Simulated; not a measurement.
# Ta on Ta(100): molecular dynamics, part 3 of 3

Aim: see how the atoms of the slab or sheet move when hot. The start is relaxed first. Runs: 60 steps of 3 fs under a Nosé-Hoover thermostat at 900 K; 100 steps of 3 fs under a Langevin thermostat at 1350 K. The slab cell is 2×2, 4 layers thick, and the adsorbate is set down on it by hand.

DFT PBE+D3(BJ), plane waves, PAW, scalar-relativistic, no spin polarisation. The steps go on from the part before.

## Step 11: Frames from the trajectory

Extended XYZ, with forces in eV/Å:

```xyz
17
Lattice="6.620 0.000 0.000 0.000 6.620 0.000 0.000 0.000 15.965" Properties=species:S:1:pos:R:3:forces:R:3 pbc="T T T" time_fs=51.0 T=1442 dE=0.5801
Ta    1.655    1.655    1.000   -1.941   -1.222   -1.740
Ta    4.965    1.655    1.000    0.226   -0.847   -0.955
Ta    1.655    4.965    1.000   -0.596   -0.295   -0.417
Ta    4.965    4.965    1.000   -0.296   -0.990   -1.092
Ta   -0.180   -0.121    2.353    2.081    1.255    0.954
Ta    3.166   -0.024    2.432    0.510   -0.290   -0.956
Ta    0.025    3.139    2.641   -1.621    2.025   -4.183
Ta    3.214    3.105    2.257    0.823    3.226    1.508
Ta    1.485    1.759    4.106    1.970   -3.064    0.878
Ta    4.676    1.602    3.917    1.614   -0.642    2.049
Ta    1.775    4.845    3.965   -2.176    0.644    0.712
Ta    4.822    4.765    3.796   -0.039    0.948    2.558
Ta   -0.051   -0.068    5.438   -0.312   -0.450    1.057
Ta    3.132    0.118    5.822    0.456   -0.502   -1.124
Ta   -0.265    2.976    5.677    0.055    0.653    0.744
Ta    3.170    3.416    5.644    0.058   -1.580    1.487
Ta    1.499    1.411    7.190   -0.810    1.130   -1.479
17
Lattice="6.620 0.000 0.000 0.000 6.620 0.000 0.000 0.000 15.965" Properties=species:S:1:pos:R:3:forces:R:3 pbc="T T T" time_fs=99.0 T=2043 dE=-0.4939
Ta    1.655    1.655    1.000   -0.846   -0.739   -0.915
Ta    4.965    1.655    1.000   -0.045   -1.571   -1.040
Ta    1.655    4.965    1.000   -0.834   -0.494   -0.640
Ta    4.965    4.965    1.000    0.124   -0.312   -0.243
Ta   -0.012   -0.165    2.625   -0.589    1.594   -1.672
Ta    3.197   -0.053    2.310    1.852    0.622    0.959
Ta   -0.047    3.159    2.321    0.448    1.962    1.425
Ta    3.293    3.254    2.364   -0.173    1.334   -0.507
Ta    1.829    1.845    4.054   -1.974   -2.495    0.902
Ta    4.708    1.646    4.000    1.611   -0.996    0.387
Ta    1.755    4.996    4.033   -0.496   -0.994    1.093
Ta    4.756    4.765    4.090    1.305    1.569   -0.118
Ta   -0.086    0.008    5.380    0.072    0.111    1.575
Ta    3.344    0.180    6.000   -0.587    0.329   -0.950
Ta   -0.184    3.023    5.571    0.389    1.069    0.566
Ta    3.188    3.401    5.795   -0.793   -0.592    0.835
Ta    1.394    1.634    7.141    0.535   -0.396   -1.658
17
Lattice="6.620 0.000 0.000 0.000 6.620 0.000 0.000 0.000 15.965" Properties=species:S:1:pos:R:3:forces:R:3 pbc="T T T" time_fs=150.0 T=1123 dE=0.0579
Ta    1.655    1.655    1.000    0.498   -0.107   -1.034
Ta    4.965    1.655    1.000    1.126   -0.071   -0.856
Ta    1.655    4.965    1.000    0.781    1.176   -1.831
Ta    4.965    4.965    1.000    0.374    0.927   -1.470
Ta    0.209   -0.070    2.570   -2.118    1.208   -0.356
Ta    3.408    0.006    2.264   -0.742   -0.086    1.892
Ta    0.047    3.415    2.097   -0.919   -1.989    3.769
Ta    3.332    3.423    2.364    0.081   -0.707    0.700
Ta    2.046    1.743    3.975   -2.890   -0.535    1.558
Ta    4.869    1.687    3.983    0.938   -0.190   -0.243
Ta    1.697    5.003    4.206    1.163   -0.378   -0.544
Ta    4.764    5.000    4.213    1.608   -0.252   -0.654
Ta   -0.039    0.066    5.485   -0.216   -0.039    0.390
Ta    3.449    0.172    6.008   -0.997    0.557   -0.881
Ta   -0.072    3.143    5.508    0.174    1.275    0.031
Ta    3.217    3.418    5.904   -0.552   -0.327   -0.639
Ta    1.327    1.704    6.998    1.692   -0.463    0.168
17
Lattice="6.620 0.000 0.000 0.000 6.620 0.000 0.000 0.000 15.965" Properties=species:S:1:pos:R:3:forces:R:3 pbc="T T T" time_fs=201.0 T=1667 dE=-0.7976
Ta    1.655    1.655    1.000    1.102    0.233   -0.971
Ta    4.965    1.655    1.000    0.573    0.293   -0.872
Ta    1.655    4.965    1.000    0.334    0.334   -0.352
Ta    4.965    4.965    1.000    1.077    0.678   -0.894
Ta    0.189    0.125    2.489   -1.489   -2.290   -0.004
Ta    3.491   -0.031    2.390   -1.948    1.182    0.909
Ta    0.036    3.311    2.318    0.410    1.167    1.764
Ta    3.412    3.453    2.430   -1.088   -1.200    0.858
Ta    1.852    1.660    3.996   -0.516    1.283    0.522
Ta    5.065    1.767    3.992   -1.903   -0.551   -0.062
Ta    1.714    4.960    4.327    0.745    0.644   -1.936
Ta    4.898    5.249    4.248    0.665   -2.261   -0.797
Ta   -0.003    0.160    5.577    0.199   -0.527    0.563
Ta    3.265    0.250    5.870    0.193   -0.970   -0.277
Ta   -0.088    3.265    5.473    0.834    0.799    1.614
Ta    3.217    3.251    5.957    0.303    0.258   -1.195
Ta    1.414    1.651    6.991    0.510    0.928    1.129
17
Lattice="6.620 0.000 0.000 0.000 6.620 0.000 0.000 0.000 15.965" Properties=species:S:1:pos:R:3:forces:R:3 pbc="T T T" time_fs=249.0 T=1198 dE=-0.7728
Ta    1.655    1.655    1.000    0.438    0.176   -0.051
Ta    4.965    1.655    1.000    0.078    0.137   -0.350
Ta    1.655    4.965    1.000    0.219   -0.384    0.275
Ta    4.965    4.965    1.000    0.769    0.258    0.031
Ta    0.081   -0.004    2.486   -1.085   -1.212   -0.801
Ta    3.395    0.020    2.445   -0.654    0.468    0.331
Ta   -0.018    3.146    2.553    0.391    3.663   -1.781
Ta    3.437    3.483    2.546   -1.185   -1.915   -0.506
Ta    1.588    1.636    3.933    3.146    0.288    1.671
Ta    5.023    1.757    4.112   -1.791   -1.056    0.155
Ta    1.832    4.920    4.238   -0.322    1.137   -1.444
Ta    4.987    5.211    4.307   -0.479   -2.340   -1.443
Ta    0.062    0.071    5.543    0.176    0.226    1.980
Ta    3.196    0.230    5.750    0.564   -0.747    0.506
Ta    0.147    3.306    5.490   -1.117    0.587    2.116
Ta    3.232    3.135    5.920    0.568    1.106   -0.853
Ta    1.450    1.700    7.048    0.285   -0.394    0.165
17
Lattice="6.620 0.000 0.000 0.000 6.620 0.000 0.000 0.000 15.965" Properties=species:S:1:pos:R:3:forces:R:3 pbc="T T T" time_fs=300.0 T=1541 dE=-0.9191
Ta    1.655    1.655    1.000   -0.651    0.723    0.099
Ta    4.965    1.655    1.000   -0.052    0.135    0.206
Ta    1.655    4.965    1.000    0.320   -0.330   -0.076
Ta    4.965    4.965    1.000   -0.512   -0.192   -0.751
Ta   -0.060   -0.321    2.505    0.375    4.437   -0.293
Ta    3.226    0.188    2.455    1.503   -2.837   -0.722
Ta   -0.106    3.307    2.512    1.188   -0.670    0.023
Ta    3.403    3.426    2.541   -1.738   -1.223   -0.857
Ta    1.664    1.589    3.960   -1.084    1.975    1.354
Ta    4.797    1.608    4.144    2.246    0.824   -0.069
Ta    1.780    5.100    4.081   -0.449   -1.603    0.607
Ta    4.921    5.021    4.324   -0.307    0.197   -0.985
Ta    0.155    0.043    5.729   -0.914   -0.256   -0.263
Ta    3.270    0.124    5.752   -0.637    0.222    1.175
Ta    0.019    3.464    5.536    0.243   -1.658    0.892
Ta    3.289    3.263    5.808   -0.428   -0.112   -0.323
Ta    1.440    1.806    7.017    0.896    0.370   -0.016
```

On run 2: Against a set 1350 K the second half averages 1415 K with a spread of 253 K (in equilibrium 13 atoms would scatter by about 306 K, over a far longer run). The farthest move is 0.77 Å, against a mean nearest distance of 2.6 Å at the start: no atom has changed site so far.

## Step 12: Summary of results

This closing draws on all 3 parts.

| quantity | value |
| --- | --- |
| relaxation of the start | 18 moves, 7.400 eV lower |
| run 1: length | 60 steps of 3 fs |
| run 1: temperature, first and last step | 900 and 1729 K |
| run 1: temperature, second half | mean 1275 K, from 828 to 1729 K |
| run 1: potential energy, second half | +142 meV/atom from this run's first step |
| run 1: largest change of the conserved energy | 0.30 meV/atom |
| run 1: mean square displacement, second half | Ta 0.059 Å² |
| run 2: length | 100 steps of 3 fs |
| run 2: temperature, first and last step | 1350 and 1541 K |
| run 2: temperature, second half | mean 1415 K, from 962 to 1934 K |
| run 2: potential energy, second half | -41 meV/atom from this run's first step |
| run 2: mean square displacement, second half | Ta 0.172 Å² |

Mean temperatures of the second halves: 1275 K, 1415 K. In the last run: the farthest move is 0.77 Å, against a mean nearest distance of 2.6 Å at the start: no atom has changed site so far. 300 fs on 17 atoms is far too short and small for converged averages. Accuracy level and mesh were kept low to afford the steps.

Wall times with 17 atoms in the input: PBE-D3(BJ) relaxation, 3.1 min; PBE-D3(BJ) dynamics run (2 runs), 8.2 to 16 min each. They ran on 2 threads of Arm Neoverse V2. Launch command: `dft run input.yaml --threads 2 --pin off --max-ram 5120MiB --backend cpu --events-out ev --progress --plain --runs-dir out`. The times give a sense of scale, and aren't a controlled comparison. The hosts were shared with other jobs. The program was a development build.
